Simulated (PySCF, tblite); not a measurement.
**C₂H₆BFO₃: a rotation path, then NMR shifts on frames**

How do NMR shifts of C₂H₆BFO₃ (`C[C@@H](F)OB(O)O`) change as the atoms move?

Computed with tblite 0.8.0 and PySCF 2.14.0, with density-fitted response routines of our own, on a single molecule in the gas phase. Atoms count from 0, in the outputs and in this text.

## Step 1: Starting geometry

13 atoms, charge 0, multiplicity 1; geometry from: GFN2-xTB.

Bonds of the start (Å): C0–C1 1.52, C1–F2 1.38, C1–O3 1.38, O3–B4 1.38, B4–O5 1.36, B4–O6 1.35, C0–H7 1.09, C0–H8 1.09, C0–H9 1.09, C1–H10 1.10, O5–H11 0.96, O6–H12 0.96.

## Step 2: A band between two rotamers with GFN2-xTB

The job: settings as JSON, then the geometry in Å.

```
{"job": {"kind": "neb", "xc": "GFN2-xTB", "basis": "xTB", "atoms": [0, 1, 3, 4], "turn": 120}, "charge": 0, "multiplicity": 1}
C     -2.089592     0.064996     0.193206
C     -0.727417    -0.438508    -0.250302
F     -0.778073    -0.719868    -1.603988
O      0.236546     0.529459    -0.047436
B      1.575313     0.226462     0.051795
O      2.457743     1.251035     0.147545
O      1.998678    -1.056474     0.099774
H     -2.313805     0.991923    -0.327536
H     -2.076399     0.246993     1.262839
H     -2.845469    -0.677234    -0.045166
H     -0.450752    -1.388699     0.231667
H      2.060843     2.119717     0.098399
H      2.947995    -1.149316     0.171473
```

Method: GFN2-xTB climbing-image nudged elastic band, gas phase.

On the command line:

```
$ OMP_NUM_THREADS=1 python probes_run.py task.json out
```

The driver reads the jobs from task.json and runs them one after another.

Standard output:

```text
image   E - E0 / eV
  0       0.0000
  1       0.0088
  2       0.0374
  3       0.0795
  4       0.1156
  5       0.1249
  6       0.0969
  7       0.0417
  8       0.0031
```

The final band, with the dihedral C0–C1–O3–B4:

```tsv
image	dihedral (°)	energy (eV)	energy (kcal/mol)
0	159	0.000	0.0
1	175	0.009	0.2
2	190	0.037	0.9
3	205	0.080	1.8
4	224	0.116	2.7
5	244	0.125	2.9
6	266	0.097	2.2
7	286	0.042	1.0
8	299	0.003	0.1
```

## Step 3: Nuclear shieldings: image 0, PBE0/pcSseg-1

The job: settings as JSON, then the geometry in Å.

```
{"job": {"kind": "nmr", "xc": "PBE0", "basis": "pcSseg-1", "pop": false}, "charge": 0, "multiplicity": 1}
C     -2.089600     0.065000     0.193200
C     -0.727400    -0.438500    -0.250300
F     -0.778100    -0.719900    -1.604000
O      0.236500     0.529500    -0.047400
B      1.575300     0.226500     0.051800
O      2.457700     1.251000     0.147500
O      1.998700    -1.056500     0.099800
H     -2.313800     0.991900    -0.327500
H     -2.076400     0.247000     1.262800
H     -2.845500    -0.677200    -0.045200
H     -0.450800    -1.388700     0.231700
H      2.060800     2.119700     0.098400
H      2.948000    -1.149300     0.171500
```

Level: GIAO PBE0/pcSseg-1 NMR shielding, non-relativistic, gas phase.

Standard output:

```text
coarse grid: 11328 points
cycle   1  E = -429.5844129036  dE =  1.037e+00  |g| = 1.075e+00  |ddm| = 2.995e+00
cycle   2  E = -429.4479498224  dE =  1.365e-01  |g| = 1.421e+00  |ddm| = 1.281e+00
cycle   3  E = -429.7819753860  dE = -3.340e-01  |g| = 6.673e-02  |ddm| = 7.495e-01
cycle   4  E = -429.7826445532  dE = -6.692e-04  |g| = 3.657e-02  |ddm| = 6.161e-02
cycle   5  E = -429.7828974812  dE = -2.529e-04  |g| = 9.607e-03  |ddm| = 2.679e-02
cycle   6  E = -429.7829104146  dE = -1.293e-05  |g| = 2.947e-03  |ddm| = 6.383e-03
cycle   7  E = -429.7829119711  dE = -1.557e-06  |g| = 5.964e-04  |ddm| = 1.923e-03
final grid: 111088 points
cycle   8  E = -429.8584277301  dE = -4.525e-05  |g| = 1.005e-02  |ddm| = 2.022e-02
cycle   9  E = -429.8584151025  dE =  1.263e-05  |g| = 1.334e-02  |ddm| = 1.228e-02
cycle  10  E = -429.8584460704  dE = -3.097e-05  |g| = 7.168e-04  |ddm| = 6.897e-03
cycle  11  E = -429.8584461584  dE = -8.808e-08  |g| = 2.568e-04  |ddm| = 6.236e-04
cycle  12  E = -429.8584461694  dE = -1.094e-08  |g| = 8.853e-05  |ddm| = 1.729e-04
cycle  13  E = -429.8584461706  dE = -1.246e-09  |g| = 1.972e-05  |ddm| = 5.257e-05
cycle  14  E = -429.8584461707  dE = -6.457e-11  |g| = 6.144e-06  |ddm| = 1.587e-05
converged SCF energy = -429.8584461707

GIAO shielding tensors (ppm)
atom      isotropic    diamagn.    paramagn.     s11        s22        s33       span
  0 C      162.021     248.214     -86.193    143.749    155.144    187.169     43.420
  1 C       78.769     239.747    -160.979     52.839     76.155    107.311     54.472
  2 F      303.485     475.141    -171.656    194.143    345.276    371.034    176.891
  3 O      192.230     398.419    -206.189    111.049    194.274    271.367    160.318
  4 B       82.568     196.785    -114.217     74.448     86.424     86.832     12.384
  5 O      248.723     386.895    -138.172    178.686    268.998    298.485    119.799
  6 O      257.962     387.937    -129.975    185.789    288.832    299.265    113.476
  7 H       30.006      29.282       0.724     26.879     28.502     34.637      7.757
  8 H       30.545      29.611       0.934     26.765     28.620     36.251      9.485
  9 H       30.253      28.109       2.143     26.493     27.883     36.381      9.888
 10 H       25.377      30.524      -5.148     22.812     25.907     27.410      4.598
 11 H       28.247      32.854      -4.607     21.320     24.855     38.565     17.244
 12 H       28.122      29.685      -1.563     21.324     23.641     39.401     18.077
```

It took 17 s on 1 thread of Arm Neoverse V1, shared host; peak memory 0.7 GiB.

The references, computed at this level on geometries of the same kind, shield at (ppm): 1H TMS 31.72, 13C TMS 186.9, 19F CFCl3 170.9, 17O H2O 336.1, 11B BF3·OEt2 100.1. Their shielding less the atom's gives the shift. The references are single molecules in the gas phase, so shifts against H2O, NH3, PH3, H3PO4 or CFCl3 are not on the usual liquid scales and can be off by tens of ppm. Each atom is listed at this fixed geometry, with no averaging over motion; a spectrum would average atoms that exchange fast.

```tsv
atoms	environment	σ (ppm)	δ (ppm)
C1	sp3 CH bonded to F and O	78.8	108.2
C0	methyl carbon	162.0	24.9
H10	hydrogen on an sp3 CH bonded to F and O	25.38	6.34
H12	hydrogen on an oxygen bonded to B	28.12	3.59
H11	hydrogen on an oxygen bonded to B	28.25	3.47
H7	hydrogen on a methyl carbon	30.01	1.71
H9	hydrogen on a methyl carbon	30.25	1.46
H8	hydrogen on a methyl carbon	30.55	1.17
F2	fluorine on an sp3 carbon	303.5	-132.5
O3	oxygen bonded to C, B	192.2	143.8
O5	oxygen bonded to B, H	248.7	87.4
O6	oxygen bonded to B, H	258.0	78.1
B4	boron bonded to 3 O	82.6	17.5
```

Orbitals, density, ELF and potential are computed afterwards from the orbital file.

Frontier orbitals at PBE0/pcSseg-1, with the share of their density that lies nearest to each atom:

```tsv
orbital	energy (eV)	lies on
HOMO	-9.03	O3 25 %; F2 22 %; H10 21 %
LUMO	1.25	H12 34 %; H11 25 %; O5, O6 about 10 % each
```

ELF in a plane through or near 9 of the atoms.

Ten even steps from ' ' (0.00) to '@' (1.00):
```
                                                        
                                                        
                                                        
              ..==::                                    
            ::**%%%%::                                  
            ==##@@@@--    ..        --++--..            
        --++##%%@@##..  --##**..  ::%%@@@@**..          
      ..++%%%%--==**..--##%%%%::  --%%@@%%**..          
      ..++%%%%++####::**##**%%::..==**####==..          
        --++++++**::::%%##==%%==**%%....####**::        
              ..==--..--++++**..::@@####@@@@@@@@..      
          --++++##%%##..  ::##++==++==##@@@@@@@@..      
        ==%%@@@@**++##--  ::@@@@@@==  ==@@@@@@**        
        ++%%@@%%##%%%%++  ..@@@@@@--    ==**==          
          ====----**##--    ####++..                    
                ..::--      ......                      
                                                        
                                                        
                                                        
                                                        
```
The map spans 11.0 Å across and 9.1 Å up, centred on the molecule. Atoms in the plane (x, y in Å): C0 (2.1, 0.3), C1 (0.8, -0.4), O3 (-0.3, 0.5), B4 (-1.6, 0.1), O5 (-2.6, 1.1), O6 (-1.9, -1.2), H9 (2.9, -0.4), H11 (-2.2, 1.9), H12 (-2.8, -1.4).

On the surface of density 0.002 e/bohr³ the electrostatic potential runs from -1.21 V near F2 to 2.36 V near H12.

## Step 4: NMR shieldings: image 2, PBE0/pcSseg-1

The job: settings as JSON, then the geometry in Å.

```
{"job": {"kind": "nmr", "xc": "PBE0", "basis": "pcSseg-1", "pop": false}, "charge": 0, "multiplicity": 1}
C     -2.107000     0.126800     0.077500
C     -0.730900    -0.515500     0.009800
F     -0.579900    -1.071400    -1.243600
O      0.243500     0.440000     0.220000
B      1.588400     0.215900     0.027900
O      2.432200     1.260900     0.228500
O      2.061600    -0.996500    -0.323400
H     -2.141800     0.951400    -0.629800
H     -2.291600     0.502400     1.078100
H     -2.861100    -0.608300    -0.187600
H     -0.620500    -1.356000     0.716000
H      1.997200     2.072900     0.484200
H      3.005500    -1.022100    -0.475300
```

With the program's defaults for keys left out, this is: GIAO PBE0/pcSseg-1 NMR shielding, non-relativistic, gas phase.

Standard output:

```text
coarse grid: 11328 points
cycle   1  E = -429.5807123900  dE =  1.043e+00  |g| = 1.077e+00  |ddm| = 3.000e+00
cycle   2  E = -429.4461325568  dE =  1.346e-01  |g| = 1.419e+00  |ddm| = 1.279e+00
cycle   3  E = -429.7793951087  dE = -3.333e-01  |g| = 6.691e-02  |ddm| = 7.440e-01
cycle   4  E = -429.7800428724  dE = -6.478e-04  |g| = 3.775e-02  |ddm| = 6.087e-02
cycle   5  E = -429.7803069768  dE = -2.641e-04  |g| = 9.812e-03  |ddm| = 2.703e-02
cycle   6  E = -429.7803206479  dE = -1.367e-05  |g| = 2.999e-03  |ddm| = 6.524e-03
cycle   7  E = -429.7803223237  dE = -1.676e-06  |g| = 5.564e-04  |ddm| = 1.962e-03
final grid: 111088 points
cycle   8  E = -429.8557169544  dE = -4.337e-05  |g| = 1.025e-02  |ddm| = 2.063e-02
cycle   9  E = -429.8557043434  dE =  1.261e-05  |g| = 1.349e-02  |ddm| = 1.255e-02
cycle  10  E = -429.8557362435  dE = -3.190e-05  |g| = 7.000e-04  |ddm| = 6.976e-03
cycle  11  E = -429.8557363287  dE = -8.518e-08  |g| = 2.433e-04  |ddm| = 6.048e-04
cycle  12  E = -429.8557363385  dE = -9.829e-09  |g| = 8.305e-05  |ddm| = 1.629e-04
cycle  13  E = -429.8557363396  dE = -1.105e-09  |g| = 1.908e-05  |ddm| = 4.985e-05
cycle  14  E = -429.8557363397  dE = -6.003e-11  |g| = 5.974e-06  |ddm| = 1.501e-05
converged SCF energy = -429.8557363397

GIAO shielding tensors (ppm)
atom      isotropic    diamagn.    paramagn.     s11        s22        s33       span
  0 C      161.108     247.978     -86.870    143.116    152.988    187.219     44.103
  1 C       78.308     239.040    -160.732     53.703     77.071    104.149     50.446
  2 F      305.044     475.746    -170.702    201.093    343.106    370.934    169.841
  3 O      195.677     399.066    -203.389    124.339    199.115    263.578    139.239
  4 B       83.257     196.610    -113.354     73.987     86.799     88.983     14.996
  5 O      248.969     387.026    -138.057    179.497    266.927    300.484    120.987
  6 O      253.966     387.425    -133.459    184.765    282.114    295.018    110.253
  7 H       30.115      29.635       0.480     27.053     28.768     34.523      7.471
  8 H       30.439      29.222       1.217     26.717     28.355     36.244      9.527
  9 H       30.292      28.128       2.164     26.467     28.054     36.355      9.888
 10 H       25.540      29.769      -4.229     23.454     24.661     28.504      5.051
 11 H       28.390      33.025      -4.635     21.503     25.034     38.633     17.130
 12 H       28.111      29.684      -1.574     21.268     23.635     39.429     18.161
```

Run time: 12 s. Hardware: 1 thread of Arm Neoverse V1, shared host; peak memory 0.72 GiB.

Key values: δ C1 108.6, C0 25.8, F2 -134.1, O3 140.4, H10 6.18, H12 3.61 ppm.

(Part 1 of 2 ends here.)
